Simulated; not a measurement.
**C2H2BF: short molecular-dynamics run**

How does C2H2BF move over a short run? The task is a short molecular-dynamics run, for C2H2BF.

Program: an electronic-structure code through its Python package. Level of theory: B3LYP+D4/def2-SVP. These are calculated values, not measurements.

### Step 1. The structure

Bond lengths: C1–C2 1.170 Å, C2–B3 1.521 Å, B3–F4 1.439 Å, C1–H5 1.106 Å, B3–H6 1.200 Å. Angles: C1–C2–B3 178.0°, C2–C1–H5 174.8°, C2–B3–F4 120.4°, C2–B3–H6 119.3°, F4–B3–H6 119.6°.

The script holds or builds the structure itself.

### Step 2. The script

Contents of c2h2bf.py:

```python
import warnings

import dft as az
import numpy as np

warnings.simplefilter("ignore", az.DeckWarning)

system = (
    az.Crystal.molecule()
    .atom("C", [0.0138, 0.9709, -1.2393])
    .atom("C", [-0.0226, 0.2715, -0.3019])
    .atom("B", [-0.0315, -0.6676, 0.8939])
    .atom("F", [0.0893, -2.0886, 0.7036])
    .atom("H", [-0.0466, 1.6597, -2.103])
    .atom("H", [0.0397, -0.2099, 2.0005])
)

calculation = (
    system.calculation()
    .basis(gaussian="def2-SVP")
    .functional("b3lyp", dispersion="d4")
)
symbols = [site.symbol for site in system.cartesian_sites]
start = np.array([site.position_ang for site in system.cartesian_sites], dtype=float)
data = calculation.relax(force_tolerance=0.02).run().report
end = np.array(data["positions_ang"])
minimum = az.Crystal.molecule()
for symbol, place in zip(symbols, end):
    minimum = minimum.atom(symbol, place.tolist())

calculation = (
    minimum.calculation()
    .basis(gaussian="def2-SVP")
    .functional("b3lyp", dispersion="d4")
    .md("nvt_langevin", timestep=0.5, steps=20, temperature=500, initial_velocities="maxwell_boltzmann", seed=32, friction=0.01)
)
frames = []
res = calculation.session().plan().execute(on_event=lambda e: frames.append(e["data"]) if e["event"] == "md_step" else None)
print("t (fs)   E_pot (eV)      E_kin (eV)   T (K)   d(0-1) (A)")
for f in frames[::3]:
    xyz = np.array(f["positions_ang"])
    print(f"{f['time_fs']:6.2f} {f['lagrangian_ev']:14.5f} {f['e_kin_ev']:10.5f} {f['temperature_k']:8.1f} {np.linalg.norm(xyz[0] - xyz[1]):9.4f}")
print("mean temperature", round(float(np.mean([f["temperature_k"] for f in frames])), 1), "K")
```

### Step 3. What the engine is handed

The package turns the script's settings into the engine's input (first run):

```yaml
crystal:
  periodic: [false, false, false]
  atoms:
    - { symbol: C, position_ang: [0.0138, 0.9709, -1.2393] }
    - { symbol: C, position_ang: [-0.0226, 0.2715, -0.3019] }
    - { symbol: B, position_ang: [-0.0315, -0.6676, 0.8939] }
    - { symbol: F, position_ang: [0.0893, -2.0886, 0.7036] }
    - { symbol: H, position_ang: [-0.0466, 1.6597, -2.103] }
    - { symbol: H, position_ang: [0.0397, -0.2099, 2.0005] }
basis:
  gaussian:
    orbitals: def2-SVP
hamiltonian:
  xc: b3lyp
  dispersion: d4
relax:
  f_tol: 0.02
```

### Step 4. The run

Run with:

```bash
$ python c2h2bf.py
```

The program printed:

```text
t (fs)   E_pot (eV)      E_kin (eV)   T (K)   d(0-1) (A)
  0.00    -5495.33049    0.32315    416.7    1.2182
  1.50    -5495.29285    0.25588    329.9    1.2202
  3.00    -5495.25729    0.21769    280.7    1.2187
  4.50    -5495.25787    0.22563    290.9    1.2170
  6.00    -5495.22354    0.20819    268.4    1.2158
  7.50    -5495.18510    0.17793    229.4    1.2187
  9.00    -5495.19525    0.21800    281.1    1.2238
mean temperature 295.6 K
```

It took 39 s on 1 thread of AMD EPYC 7B13 (Zen 3), shared host; peak memory 0.21 GiB.

### Step 5. Inputs of later runs

The engine's inputs for the other runs:

Run 2, against run 1:

```diff
@@ -4,6 +4,6 @@
-    - { symbol: C, position_ang: [0.0138, 0.9709, -1.2393] }
-    - { symbol: C, position_ang: [-0.0226, 0.2715, -0.3019] }
-    - { symbol: B, position_ang: [-0.0315, -0.6676, 0.8939] }
-    - { symbol: F, position_ang: [0.0893, -2.0886, 0.7036] }
-    - { symbol: H, position_ang: [-0.0466, 1.6597, -2.103] }
-    - { symbol: H, position_ang: [0.0397, -0.2099, 2.0005] }
+    - { symbol: C, position_ang: [-0.019300105376563383, 0.9945791265632643, -1.2688566479198955] }
+    - { symbol: C, position_ang: [0.0013423337924253782, 0.22588606625958144, -0.3240305799133964] }
+    - { symbol: B, position_ang: [0.024679564416106744, -0.6893940064017358, 0.8965355028144071] }
+    - { symbol: F, position_ang: [0.07500165069103079, -2.0026651540257476, 0.7331297289684429] }
+    - { symbol: H, position_ang: [-0.03755795620887981, 1.6685568664820056, -2.1065472297648022] }
+    - { symbol: H, position_ang: [-0.002065487314119728, -0.2609628988773681, 2.0235692258152436] }
@@ -16,2 +16,8 @@
-relax:
-  f_tol: 0.02
+md:
+  timestep: 0.5
+  n_steps: 20
+  ensemble: nvt_langevin
+  temperature: 500.0
+  friction: 0.01
+  initial_velocities: maxwell_boltzmann
+  seed: 32
```

### Step 6. Run by run

The 2 runs, in the order started:

| run | kind of run | energy from run 1 (eV) | SCF cycles in all | CPU time (s) |
| --- | --- | --- | --- | --- |
| 1 | relaxation | 0.0000 | 71 | 13 |
| 2 | dynamics | 0.1314 | 149 | 26 |

### Step 7. How the relaxation of run 1 went

The steps of the relaxation:

| step | E - E(step 1) (eV) | largest force component (eV/Å) |
| --- | --- | --- |
| 1 | 0.0000 | 5.3965 |
| 2 | -0.1219 | 2.5240 |
| 3 | -0.2605 | 2.9161 |
| 4 | -0.3340 | 1.9383 |
| 5 | -0.4259 | 0.3545 |
| 6 | -0.4254 | 0.5912 |
| 7 | -0.4311 | 0.0310 |
| 8 | -0.4313 | 0.0059 |

Step 1 is the start. Step 6 was tried and not accepted.

Before: Bond lengths: C1–C2 1.170 Å, C2–B3 1.521 Å, B3–F4 1.439 Å, C1–H5 1.106 Å, B3–H6 1.200 Å. Angles: C1–C2–B3 178.0°, C2–C1–H5 174.8°, C2–B3–F4 120.4°, C2–B3–H6 119.3°, F4–B3–H6 119.6°.

After: Bond lengths: C1–C2 1.218 Å, C2–B3 1.526 Å, B3–F4 1.324 Å, C1–H5 1.075 Å, B3–H6 1.206 Å. Angles: C1–C2–B3 177.7°, C2–C1–H5 179.7°, C2–B3–F4 119.8°, C2–B3–H6 122.3°, F4–B3–H6 117.9°.

### Step 8. Frames and traces

Step by step:

| time (fs) | T (K) | change of potential energy (meV/atom) | mean square move (Å²) |
| --- | --- | --- | --- |
| 0.0 | 417 | 0.0 | 0.0000 |
| 0.5 | 376 | 0.9 | 0.0001 |
| 1.0 | 363 | 3.1 | 0.0004 |
| 1.5 | 330 | 6.3 | 0.0008 |
| 2.0 | 276 | 9.4 | 0.0013 |
| 2.5 | 244 | 11.4 | 0.0018 |
| 3.0 | 281 | 12.2 | 0.0022 |
| 3.5 | 292 | 12.4 | 0.0027 |
| 4.0 | 294 | 12.1 | 0.0033 |
| 4.5 | 291 | 12.1 | 0.0038 |
| 5.0 | 291 | 13.0 | 0.0043 |
| 5.5 | 269 | 15.0 | 0.0049 |
| 6.0 | 268 | 17.8 | 0.0055 |
| 6.5 | 276 | 20.7 | 0.0062 |
| 7.0 | 242 | 23.1 | 0.0070 |
| 7.5 | 229 | 24.2 | 0.0077 |
| 8.0 | 262 | 24.3 | 0.0084 |
| 8.5 | 287 | 23.6 | 0.0091 |
| 9.0 | 281 | 22.5 | 0.0099 |
| 9.5 | 302 | 21.8 | 0.0107 |
| 10.0 | 336 | 21.9 | 0.0117 |

Positions (Å) and forces (eV/Å) at 10.0 fs:

```xyz
6

C     0.016    0.946   -1.265    0.305   -0.629    0.516
C     0.055    0.162   -0.323   -0.396    1.376    0.063
B    -0.040   -0.656    0.971    0.344   -1.154   -1.122
F     0.061   -1.974    0.699   -0.160    0.506    0.954
H     0.059    1.598   -2.119   -0.096   -0.003   -0.038
H    -0.166   -0.262    2.115    0.003   -0.096   -0.373
```

### Step 9. What came out

| quantity | value |
| --- | --- |
| runs compared | 2 |
| moves of the relaxation of run 1 | 6 |
| energy gained in run 1 | 0.431 eV |
| last largest force component of run 1 | 0.0059 eV/Å |
| length of the run | 20 steps, 10 fs |
| mean temperature, second half | 277 K |
| farthest move | 0.19 Å |

What this shows: Run 1: The relaxation took 6 moves; the largest shift is 0.092 Å, of atom 4 (F). The temperature swings between 229 and 417 K, with a mean of 277 K in the second half; 6 atoms fluctuate widely. A run of 10 fs is far too short for averages. Caveats:
- The trajectory is only some femtoseconds long, and gives no averages; where the script doesn't relax first, it starts from a rough generated geometry.
- b3lyp holds the VWN-RPA fit, as in Gaussian; the form of ORCA and Turbomole is b3lyp5.
- The printed temperature counts all 3N degrees of freedom under Langevin dynamics, so the first row lies under the target.
